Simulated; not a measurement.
**AlB2BrH4: rigid scan of one bond length from a Python script**

How does the energy of AlB2BrH4 change as one bond is stretched? The task is a rigid scan of one bond length, for AlB2BrH4.

All numbers are computed with an electronic-structure code through its Python package. Level of theory: Hartree-Fock/def2-SVP.

## Step 1: The structure

Bond lengths: B1–B2 1.624 Å, B2–Al3 2.067 Å, Al3–Br4 2.350 Å, B1–H5 1.201 Å, B1–H6 1.233 Å, B2–H7 1.191 Å, Al3–H8 1.593 Å. Angles: B1–B2–Al3 119.2°, B1–B2–H7 120.2°, Al3–B2–H7 120.5°, B2–B1–H5 122.7°, B2–B1–H6 120.2°, H5–B1–H6 116.7°, B2–Al3–Br4 119.9°, B2–Al3–H8 118.5°, Br4–Al3–H8 121.2°.

The script holds or builds the structure itself.

## Step 2: The script

File alb2brh4.py:

```python
import warnings

import dft as az
import numpy as np

BASIS = 'def2-SVP'
XC = 'hf'

GEOMETRY = '''
B     0.20300    1.41450   -0.64770
B     0.10520    0.47160    0.67070
Al   -0.22890   -1.55500    0.43840
Br   -0.40850   -2.47430   -1.71690
H     0.01490    0.99770   -1.75830
H     0.32920    2.63560   -0.52880
H     0.27790    0.93630    1.75400
H    -0.20060   -2.48350    1.73280
'''

warnings.simplefilter('ignore', az.DeckWarning)

molecule = az.Crystal.molecule()
for line in GEOMETRY.strip().splitlines():
    symbol, *xyz = line.split()
    molecule = molecule.atom(symbol, [float(v) for v in xyz])

symbols = [site.symbol for site in molecule.cartesian_sites]
start = np.array([site.position_ang for site in molecule.cartesian_sites])
axis = (start[2] - start[1]) / np.linalg.norm(start[2] - start[1])
moving = [2, 3, 7]
lengths, energies = [1.76, 1.9, 2.07, 2.27, 2.58, 3.1, 3.72, 4.55], []
for length in lengths:
    xyz = start.copy()
    xyz[moving] += (length - np.linalg.norm(start[2] - start[1])) * axis
    point = az.Crystal.molecule()
    for symbol, place in zip(symbols, xyz):
        point = point.atom(symbol, place.tolist())
    setup = (
        point.calculation()
        .basis(gaussian=BASIS)
        .functional(XC)
        .spin('collinear')
    )
    r = setup.run().report
    energies.append(r['free_energy_ev'])
    print(f'r = {length:6.3f} A  E = {energies[-1]:.5f} eV  <S^2> = {abs(r["mean_field"]["state"]["spin_squared"]):.3f}')

print('energy above the lowest point (eV):', [round(e - min(energies), 3) for e in energies])
```

## Step 3: The run

Started as:

```
$ python alb2brh4.py
```

Log:

```text
r =  1.760 A  E = -77974.66848 eV  <S^2> = 0.481
r =  1.900 A  E = -77975.59668 eV  <S^2> = 0.296
r =  2.070 A  E = -77976.08462 eV  <S^2> = 0.114
r =  2.270 A  E = -77976.13157 eV  <S^2> = 0.000
r =  2.580 A  E = -77975.65514 eV  <S^2> = 0.000
r =  3.100 A  E = -77974.53429 eV  <S^2> = 0.381
r =  3.720 A  E = -77974.07221 eV  <S^2> = 0.861
r =  4.550 A  E = -77973.96060 eV  <S^2> = 0.994
energy above the lowest point (eV): [1.463, 0.535, 0.047, 0.0, 0.476, 1.597, 2.059, 2.171]
```

Wall time 82 s (1 thread of Arm Neoverse V2, shared host); peak memory 0.43 GiB.

## Step 4: What each run gave

From the records of these 8 runs:

| run | distance (Å) | energy from run 4 (eV) | <S²> | SCF cycles | CPU time (s) |
| --- | --- | --- | --- | --- | --- |
| 1 | 1.76 | 1.4631 | 0.48 | 132 | 9.2 |
| 2 | 1.90 | 0.5349 | 0.30 | 69 | 6.1 |
| 3 | 2.07 | 0.0470 | 0.11 | 101 | 7.7 |
| 4 | 2.27 | 0.0000 | 0.00 | 110 | 6.9 |
| 5 | 2.58 | 0.4764 | 0.00 | 122 | 6.9 |
| 6 | 3.10 | 1.5973 | 0.38 | 178 | 11 |
| 7 | 3.72 | 2.0594 | 0.86 | 314 | 16 |
| 8 | 4.55 | 2.1710 | 0.99 | 355 | 18 |

## Step 5: Outcome

| quantity | value |
| --- | --- |
| runs compared | 8 |
| range of energy | 2.171 eV |
| lowest point, distance (Å) | 2.27 |

What this shows: The lowest point, at 2.27, lies inside the range. The ends stand 1.46 and 2.17 eV above it. Notes:
- The rest of the molecule is held rigid at a force-field or estimated start geometry, and the basis set is modest; single-reference methods fail as a bond breaks.
